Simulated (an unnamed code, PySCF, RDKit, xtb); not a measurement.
**AlN2H5F+: from the formula to a structure**

Given the formula AlN2H5F+ (charge +1) and nothing else, which arrangement of the atoms is the most stable in the gas at 298.15 K, and what are its properties?

Plan: many cheap relaxations first (GFN2-xTB), then density-functional screening, relaxation at B3LYP-D3(BJ)/6-311G**, vibrations and a final energy. The numbers are computed, not measured.

8 further runs of the same task are left out: 8 set aside as unsound or not needed.

## (1) Drawing up candidates

All bonding patterns within simple valence rules are listed by program: one Lewis structure each, at most two rings and one unusual centre or charged pair. O–O, O–halogen and N–halogen bonds and N–N–N chains are not drawn. That gives 5 candidates.

```tsv
label	SMILES	spin
c260	N[NH2+][AlH][F]	singlet
c409	[NH2+]=[NH+][AlH2-][F]	singlet
c452	[F][AlH-]1[NH2+][NH2+]1	singlet
c776	[NH2][Al]([NH3+])[F]	singlet
c834	[NH3+][NH][AlH][F]	singlet
```

Candidates are built by distance geometry, with a force field where one applies, in up to four conformers (letters a to d). 8 starts with atoms placed at random are added, to find patterns that the rules miss.

**Question.** With final energies at CCSD(T)/def2-TZVP, which structure will this search put lowest in free energy, and by what margin?

| quantity | value |
| --- | --- |
| lowest structure found | [NH2][Al]([NH3+])[F], singlet, C1 |
| next finalist | [F][AlH-]1[NH2+][NH2+]1, singlet, 54.3 kcal/mol higher in G |
| share at equilibrium, among the finalists | 100.0 % |
| harmonic wavenumbers, lowest and highest (B3LYP-D3(BJ)/6-311G**) | 11i and 3646 cm⁻¹ |
| rotational constants, same geometry | 0.2066, 0.1751, 0.09625 cm⁻¹ |
| HOMO energy (PBE0/def2-TZVPD) | -12.77 eV |
| LUMO energy (PBE0/def2-TZVPD) | -6.04 eV |
| HOMO–LUMO gap (PBE0/def2-TZVPD) | 6.74 eV |
| lowest excitation (TD-PBE0/def2-SVPD) | 5.52 eV (f = 0.049) |
| strongest of the states computed, same level | 6.98 eV (f = 0.105) |
| lowest triplet excitation, same level, Tamm-Dancoff | 5.05 eV |
| vertical ionisation energy | 15.31 eV |
| vertical recombination energy (electron added) | 4.54 eV |
| vertical triplet less singlet | +5.15 eV |

`[NH2][Al]([NH3+])[F]` comes out lowest. The margin of 54.3 kcal/mol over the next finalist is beyond the usual error of the last level; it says nothing of structures that weren't ranked. GFN2-xTB, HF/STO-3G, r2SCAN-D4/def2-SVP, B3LYP-D3(BJ)/6-311G**, HF/def2-TZVP and MP2/def2-TZVP already put its bonding pattern lowest among the structures in one piece. The search is not exhaustive (a finite list of starts, one conformer a finalist), so a lower isomer can't be ruled out. Patterns outside the rules of the enumeration were met only by chance.

One program was a development build of the unnamed code.
